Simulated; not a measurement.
This script for vertical spin-state energies of C₂H₅GeNO, SMILES [OH][GeH2][C]1=CN1 with the program's Python interface holds a mistake.

`spin_c2h5geno.py`
```python
# -*- coding: utf-8 -*-
"""Gap between spin states of C2H5GeNO at one geometry."""

import dft as az
from ase import Atoms

BASIS_SET = "def2-TZVP"
XC = "r2scan"

atoms = Atoms(["O", "Ge", "C", "C", "N", "H", "H", "H", "H", "H"], positions=[
    [-2.2779, -0.643, 0.4022],
    [-0.6903, -1.2062, 0.0089],
    [0.5205, 0.2592, 0.0132],
    [1.4905, 1.0786, 0.7155],
    [1.1958, 1.3002, -0.6599],
    [-2.5433, 0.0337, -0.3554],
    [-0.236, -2.2478, 1.0753],
    [-0.6511, -1.843, -1.4009],
    [1.9062, 1.3534, 1.6891],
    [1.3686, 1.8639, -1.485],
])
mol = az.Crystal.molecule_from_ase(atoms)

calc = mol.calculation().basis(gaussian=BASIS_SET).functional(XC)
found = {}
for unpaired in [0, 2]:
    r = calc.spin("collinear", total=unpaired).run(cores=2, threads=1, pin="off").report
    s = unpaired / 2
    found[unpaired] = r["free_energy_ev"]
    print(f"2S+1 = {unpaired + 1}: E = {found[unpaired]:.5f} eV, <S^2> = {abs(r['mean_field']['state']['spin_squared']):.3f} (pure state {s * (s + 1):.2f})")
lowest = min(found, key=found.get)
for unpaired, e in found.items():
    print(f"multiplicity {unpaired + 1}: {96.485332 * (e - found[lowest]):.1f} kJ/mol above the lowest")
```

Running `python spin_c2h5geno.py` prints:
```text
Traceback (most recent call last):
  File "spin_c2h5geno.py", line 27, in <module>
    r = calc.spin("collinear", total=unpaired).run(cores=2, threads=1, pin="off").report
        ~~~~~~~~~~~~~~~~~~~~~~~~~~~~~~~~~~~~~~~~~~^^^^^^^^^^^^^^^^^^^^^^^^^^^^^^^
TypeError: Calculation.run() got an unexpected keyword argument 'cores'
```

Why does it end like this?

The fault: run() has no such keyword. The change:

```diff
--- before
+++ after
@@ -26,3 +26,3 @@
 for unpaired in [0, 2]:
-    r = calc.spin("collinear", total=unpaired).run(cores=2, threads=1, pin="off").report
+    r = calc.spin("collinear", total=unpaired).run(threads=1, pin="off").report
     s = unpaired / 2
```

After the fix:

```console
$ python spin_c2h5geno.py
2S+1 = 1: E = -62204.37564 eV, <S^2> = 0.816 (pure state 0.00)
2S+1 = 3: E = -62204.30204 eV, <S^2> = 2.012 (pure state 2.00)
multiplicity 1: 0.0 kJ/mol above the lowest
multiplicity 3: 7.1 kJ/mol above the lowest
```

Total energies depend on the basis set; only differences at equal settings carry meaning. The geometry is a force-field or estimated start, not a minimum of this method, and the basis set is short of its limit. All parts are taken at fixed geometry, without zero-point energy. The expectation value of S² is noticeably off S(S+1) in at least one run, so that state is spin-contaminated. Wall time of the script: 29 s on 1 thread of AMD EPYC 9R45 (Zen 5) (shared host), peak memory 0.64 GiB.
